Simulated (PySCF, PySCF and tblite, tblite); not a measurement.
# C₅H₁₀N₂Si: a path driven as a shift of bonds, and NMR exchange, part 2 of 2

PySCF and tblite. Atoms count from 0. Earlier steps stand in the parts before.

## Step 8: DFT refinement, start: PBE0-D3(BJ)/def2-SVP

The job: settings as JSON, then the geometry in Å.

```
{"job": {"xc": "PBE0", "basis": "def2-SVP", "kind": "refine"}, "charge": 0, "multiplicity": 1}
C      2.927563     0.730558     0.268412
C      1.500705     0.333227     0.137544
C      0.962547    -0.974406     0.164269
C     -0.388868    -0.808135     0.005392
C     -1.491116    -1.800732    -0.053603
N     -0.619784     0.528810    -0.107860
Si    -2.102063     1.432962    -0.326984
N      0.542096     1.216070    -0.025461
H      3.328538     0.388315     1.221698
H      3.009960     1.812087     0.211752
H      3.519336     0.282892    -0.529169
H      1.500627    -1.893244     0.283803
H     -2.232677    -1.595637     0.717873
H     -1.095049    -2.801967     0.094957
H     -1.991241    -1.759558    -1.021084
H     -2.979962     1.129946     0.807975
H     -1.671743     2.818291    -0.376341
H     -2.727528     0.964524    -1.567772
```

Standard output:

```text
step      E/eV     max force
  0    -16184.48058   0.9814
  1    -16184.56653   0.1873
  2    -16184.56874   0.1150
  3    -16184.56864   0.0912
  4    -16184.56945   0.0312
  5    -16184.56970   0.0241
  6    -16184.56942   0.1208
  7    -16184.56975   0.0661
  8    -16184.56997   0.0217
  9    -16184.57026   0.0340
 10    -16184.57015   0.1223
 11    -16184.57071   0.0456
 12    -16184.57106   0.0428
 13    -16184.57239   0.0769
 14    -16184.56726   0.3307
 15    -16184.57320   0.0733
 16    -16184.57430   0.0839
 17    -16184.57078   0.2496
 18    -16184.57508   0.0380
 19    -16184.57576   0.0220
 20    -16184.57692   0.0311
 21    -16184.57804   0.0377
 22    -16184.57907   0.0580
 23    -16184.58005   0.0778
 24    -16184.58125   0.0793
```

Run time: 7.4 min. Hardware: 1 thread of Arm Neoverse V1, shared host; peak memory 0.66 GiB.

**What went wrong.** The run ended before it met its thresholds. Numbers from the part that failed are no properties of the molecule.

## Step 9: Shieldings, start: PBE0/pcSseg-1

Changed since step 8:

```diff
@@ -1,2 +1,2 @@
-{"job": {"xc": "PBE0", "basis": "def2-SVP", "kind": "refine"}, "charge": 0, "multiplicity": 1}
+{"job": {"kind": "nmr", "xc": "PBE0", "basis": "pcSseg-1", "pop": false}, "charge": 0, "multiplicity": 1}
 C      2.927563     0.730558     0.268412
```

Standard output:

```text
coarse grid: 15384 points
cycle   1  E = -594.9260631824  dE =  1.223e+00  |g| = 4.195e-01  |ddm| = 3.960e+00
cycle   2  E = -594.9158167302  dE =  1.025e-02  |g| = 4.802e-01  |ddm| = 9.290e-01
cycle   3  E = -594.9694199135  dE = -5.360e-02  |g| = 1.250e-01  |ddm| = 5.190e-01
cycle   4  E = -594.9726870399  dE = -3.267e-03  |g| = 3.867e-02  |ddm| = 1.301e-01
cycle   5  E = -594.9730210479  dE = -3.340e-04  |g| = 7.040e-03  |ddm| = 3.750e-02
cycle   6  E = -594.9730259687  dE = -4.921e-06  |g| = 4.759e-03  |ddm| = 8.804e-03
cycle   7  E = -594.9730309334  dE = -4.965e-06  |g| = 8.944e-04  |ddm| = 4.512e-03
final grid: 143672 points
cycle   8  E = -595.0159035380  dE = -3.948e-05  |g| = 7.282e-03  |ddm| = 3.824e-02
cycle   9  E = -595.0159020364  dE =  1.502e-06  |g| = 7.762e-03  |ddm| = 1.463e-02
cycle  10  E = -595.0159169433  dE = -1.491e-05  |g| = 1.217e-03  |ddm| = 7.650e-03
cycle  11  E = -595.0159172577  dE = -3.144e-07  |g| = 2.281e-04  |ddm| = 1.199e-03
cycle  12  E = -595.0159172692  dE = -1.145e-08  |g| = 5.567e-05  |ddm| = 2.627e-04
cycle  13  E = -595.0159172698  dE = -6.075e-10  |g| = 1.934e-05  |ddm| = 6.988e-05
converged SCF energy = -595.0159172698

GIAO shielding tensors (ppm)
atom      isotropic    diamagn.    paramagn.     s11        s22        s33       span
  0 C      170.771     246.286     -75.514    159.651    161.949    190.714     31.062
  1 C       30.864     258.326    -227.462    -52.251     18.923    125.919    178.170
  2 C       73.536     260.586    -187.050     -0.834     79.850    141.593    142.426
  3 C       36.132     257.556    -221.424    -42.822     22.800    128.418    171.240
  4 C      173.068     247.269     -74.201    162.560    167.418    189.225     26.665
  5 N       53.570     334.228    -280.658    -45.011     70.272    135.450    180.461
  6 Si     401.169     882.173    -481.005    359.600    394.877    449.029     89.429
  7 N      -87.874     326.954    -414.828   -297.426    -83.851    117.657    415.083
  8 H       29.388      28.096       1.292     25.019     27.677     35.469     10.450
  9 H       29.262      28.124       1.138     24.441     28.539     34.806     10.365
 10 H       29.387      28.076       1.311     25.035     27.648     35.477     10.442
 11 H       25.601      35.402      -9.802     23.099     25.408     28.294      5.194
 12 H       29.301      29.530      -0.230     24.533     28.255     35.113     10.580
 13 H       29.134      28.887       0.247     23.586     28.373     35.445     11.859
 14 H       29.284      29.412      -0.128     24.690     27.909     35.252     10.562
 15 H       26.645      30.232      -3.587     23.104     25.379     31.453      8.349
 16 H       26.351      30.108      -3.757     22.052     26.096     30.904      8.853
 17 H       26.650      30.222      -3.572     23.099     25.403     31.449      8.351
```

Run time: 24 s. Hardware: 1 thread of Arm Neoverse V1, shared host; peak memory 0.88 GiB.

Key values: HOMO -6.75 eV, LUMO 0.42 eV; dipole 2.06 D.

## Step 10: Shieldings, saddle of leg 1: PBE0/pcSseg-1

The job: settings as JSON, then the geometry in Å.

```
{"job": {"kind": "nmr", "xc": "PBE0", "basis": "pcSseg-1", "pop": false}, "charge": 0, "multiplicity": 1}
C      2.507659     0.963576     0.235977
C      1.176534     0.301995     0.220254
C      0.852346    -1.037431     0.009836
C     -0.538487    -1.108065     0.071886
C     -1.437059    -2.277946    -0.111966
N     -0.999060     0.104240     0.363478
Si    -1.460939     1.798116    -0.215602
N      0.049121     0.966065     0.454050
H      3.109729     0.588032     1.062848
H      2.381625     2.037009     0.349602
H      3.042216     0.759821    -0.690849
H      1.533033    -1.847059    -0.164223
H     -2.468609    -1.975941     0.048544
H     -1.181970    -3.069249     0.591682
H     -1.335325    -2.677225    -1.120781
H     -1.981514     2.302129     1.039801
H     -0.735906     2.815737    -0.996902
H     -2.513396     1.356196    -1.147634
```

Standard output:

```text
coarse grid: 15384 points
cycle   1  E = -594.9050665039  dE =  1.398e+00  |g| = 3.772e-01  |ddm| = 3.987e+00
cycle   2  E = -594.9111246106  dE = -6.058e-03  |g| = 3.489e-01  |ddm| = 6.081e-01
cycle   3  E = -594.9394963234  dE = -2.837e-02  |g| = 7.544e-02  |ddm| = 3.051e-01
cycle   4  E = -594.9404837408  dE = -9.874e-04  |g| = 4.546e-02  |ddm| = 1.202e-01
cycle   5  E = -594.9409409138  dE = -4.572e-04  |g| = 7.143e-03  |ddm| = 3.871e-02
cycle   6  E = -594.9409493309  dE = -8.417e-06  |g| = 3.160e-03  |ddm| = 7.794e-03
final grid: 143672 points
cycle   7  E = -594.9839282629  dE = -3.660e-05  |g| = 7.632e-03  |ddm| = 3.868e-02
cycle   8  E = -594.9839190046  dE =  9.258e-06  |g| = 1.021e-02  |ddm| = 1.516e-02
cycle   9  E = -594.9839410285  dE = -2.202e-05  |g| = 1.991e-03  |ddm| = 9.059e-03
cycle  10  E = -594.9839419523  dE = -9.238e-07  |g| = 3.123e-04  |ddm| = 1.881e-03
cycle  11  E = -594.9839419728  dE = -2.050e-08  |g| = 1.229e-04  |ddm| = 3.945e-04
cycle  12  E = -594.9839419764  dE = -3.611e-09  |g| = 2.051e-05  |ddm| = 1.125e-04
cycle  13  E = -594.9839419765  dE = -8.640e-11  |g| = 6.122e-06  |ddm| = 2.264e-05
converged SCF energy = -594.9839419765

GIAO shielding tensors (ppm)
atom      isotropic    diamagn.    paramagn.     s11        s22        s33       span
  0 C      171.965     245.915     -73.950    159.862    165.372    190.662     30.800
  1 C       32.005     258.709    -226.704    -37.601      8.150    125.467    163.068
  2 C       67.203     257.692    -190.489     -6.935     63.886    144.657    151.592
  3 C       32.010     258.709    -226.698    -37.590      8.122    125.499    163.089
  4 C      172.060     245.985     -73.925    159.903    165.450    190.826     30.924
  5 N       -4.067     331.947    -336.013   -108.174    -63.650    159.624    267.798
  6 Si     461.906     879.020    -417.114    404.200    434.342    547.174    142.974
  7 N       -4.517     331.940    -336.457   -109.827    -63.662    159.938    269.765
  8 H       29.154      27.462       1.693     24.725     27.098     35.640     10.915
  9 H       29.194      28.826       0.368     23.874     28.986     34.723     10.849
 10 H       29.270      28.422       0.848     24.724     27.578     35.508     10.785
 11 H       25.302      35.024      -9.722     22.529     25.126     28.251      5.722
 12 H       29.181      28.766       0.415     23.861     28.957     34.726     10.865
 13 H       29.166      27.575       1.591     24.519     27.424     35.556     11.037
 14 H       29.262      28.387       0.875     24.948     27.268     35.568     10.620
 15 H       26.256      30.356      -4.100     23.580     23.875     31.313      7.733
 16 H       26.531      29.891      -3.359     21.356     26.348     31.891     10.535
 17 H       26.532      29.890      -3.359     21.361     26.344     31.890     10.529
```

Run time: 25 s. Hardware: 1 thread of Arm Neoverse V1, shared host; peak memory 0.88 GiB.

Key values: HOMO -7.33 eV, LUMO 0.23 eV; dipole 2.75 D.

## Step 11: The path in numbers

The job: settings as JSON, then the geometry in Å.

```
{"job": {"smiles": "Cc1cc(C)n([SiH3])n1", "charge": 0, "mult": 1, "motion": "shift", "what": "1,2-shift in an azole", "atoms": [6, 5, 7], "drives": [{"terms": [["d", [6, 5], 1], ["d", [6, 7], -1]], "neg": true, "n": 14}], "study": "path", "level": {"kind": "nmr", "xc": "PBE0", "basis": "pcSseg-1"}, "fields": [200, 300, 400], "first": 2, "seed": 460, "refine": {"xc": "PBE0", "basis": "def2-SVP"}, "kind": "path"}, "charge": 0, "multiplicity": 1}
C      2.927563     0.730558     0.268412
C      1.500705     0.333227     0.137544
C      0.962547    -0.974406     0.164269
C     -0.388868    -0.808135     0.005392
C     -1.491116    -1.800732    -0.053603
N     -0.619784     0.528810    -0.107860
Si    -2.102063     1.432962    -0.326984
N      0.542096     1.216070    -0.025461
H      3.328538     0.388315     1.221698
H      3.009960     1.812087     0.211752
H      3.519336     0.282892    -0.529169
H      1.500627    -1.893244     0.283803
H     -2.232677    -1.595637     0.717873
H     -1.095049    -2.801967     0.094957
H     -1.991241    -1.759558    -1.021084
H     -2.979962     1.129946     0.807975
H     -1.671743     2.818291    -0.376341
H     -2.727528     0.964524    -1.567772
```

Standard output:

```text
stationary points (kcal/mol above the start)
  n  kind          group   xTB      DFT    lowest mode
  0  minimum      Cs       0.00     0.00      54.7
  1  saddle       C1       8.94    20.11    -114.5
  2  minimum      Cs      -0.00     0.00      55.2

GFN2-xTB energies: T/K, barrier G, reaction G (kcal/mol), k forward, k back (1/s)
 150.00     9.12     0.00      0.319      0.322
 200.00     9.23     0.00        690        696
 250.00     9.36     0.00   6.88e+04   6.94e+04
 298.15     9.51     0.00   1.34e+06   1.35e+06
 350.00     9.69     0.00   1.31e+07   1.31e+07
 400.00     9.88     0.00   6.69e+07   6.72e+07
 500.00    10.30     0.00   6.56e+08   6.58e+08

PBE0/pcSseg-1 + D3(BJ) energies: T/K, barrier G, reaction G (kcal/mol), k forward, k back (1/s)
 150.00    20.29     0.00    1.7e-17   1.72e-17
 200.00    20.40     0.00   4.31e-10   4.36e-10
 250.00    20.53     0.00   1.19e-05    1.2e-05
 298.15    20.67     0.01     0.0087    0.00878
 350.00    20.86     0.01       1.39        1.4
 400.00    21.05     0.00       52.8       53.2
 500.00    21.47     0.00   8.61e+03   8.64e+03
```

Barriers by level (kcal/mol; entropies in cal/(mol K)). Zero-point and thermal terms come from xTB in every row. ΔG‡ leaves symmetry out; the rate counts equivalent paths (a factor of 2); effective ΔG‡, where given, is the barrier that would give that rate by Eyring's equation alone:

| level | ΔE‡ | with zero-point | ΔH‡ | ΔS‡ | ΔG‡ (298 K) | ΔE of reaction | k at 298 K (1/s) | effective ΔG‡ |
| --- | --- | --- | --- | --- | --- | --- | --- | --- |
| GFN2-xTB | 8.94 | 9.01 | 8.48 | -3.4 | 9.51 | 0.00 | 1.3e+06 | 9.09 |
| PBE0/pcSseg-1 + D3(BJ) | 20.11 | 20.18 | 19.65 | -3.4 | 20.67 | 0.00 | 0.0087 | 20.26 |

Sites that the driver pairs across this motion, and where their lines would merge (no couplings; faster rotations or exchange between molecules can average them sooner):

| nucleus | sites: shielding (ppm) | proton frequency (MHz) | spread (Hz) | coalescence (K) | lines at 298 K |
| --- | --- | --- | --- | --- | --- |
| ¹⁵N | N5: 53.6; N7: -87.9 | 200 | 2868 | 493 | 2 |
| ¹⁵N | N5: 53.6; N7: -87.9 | 300 | 4303 | 503 | 2 |
| ¹⁵N | N5: 53.6; N7: -87.9 | 400 | 5737 | 510 | 2 |
| ¹³C | C1: 30.9; C3: 36.1 | 200 | 265 | 442 | 2 |
| ¹³C | C1: 30.9; C3: 36.1 | 300 | 398 | 450 | 2 |
| ¹³C | C1: 30.9; C3: 36.1 | 400 | 530 | 456 | 2 |
| ¹³C | C0: 170.8; C4: 173.1 | 200 | 116 | 426 | 2 |
| ¹³C | C0: 170.8; C4: 173.1 | 300 | 173 | 434 | 2 |
| ¹³C | C0: 170.8; C4: 173.1 | 400 | 231 | 439 | 2 |
| ¹H | H8, H9, H10: 29.35; H12, H13, H14: 29.24 | 200 | 21 | 398 | 2 |
| ¹H | H8, H9, H10: 29.35; H12, H13, H14: 29.24 | 300 | 32 | 404 | 2 |
| ¹H | H8, H9, H10: 29.35; H12, H13, H14: 29.24 | 400 | 42 | 409 | 2 |

## Step 12: Results

The summary covers parts 1 to 2.

| quantity | value |
| --- | --- |
| barrier (PBE0/pcSseg-1 + D3(BJ)) | ΔE‡ 20.1, ΔG‡(298 K) 20.7 kcal/mol |
| barrier (GFN2-xTB) | ΔE‡ 8.9 kcal/mol |
| rate at 298 K | 0.0087 s⁻¹ |
| end of the path | the start, renumbered or mirrored |
| coalescence of ¹³C C1 | 456 K at 400 MHz |
| stages that failed or stayed incomplete | 1 |

What this shows: A saddle search ended well below the top of its band, so the motion through it may differ from the one first driven. DFT puts the top 20.1 kcal/mol above the start (xTB: 8.9); the rate from the DFT barrier is 0.0087 s⁻¹ at 298 K. An error of 1.4 kcal/mol changes that rate tenfold. The ¹³C lines of C1 and its partners, 530 Hz apart at 400 MHz, merge at 456 K, so by this path alone the exchange at 298 K is slow for them; other paths were not followed. The DFT refinement failed, so xTB geometries stand.
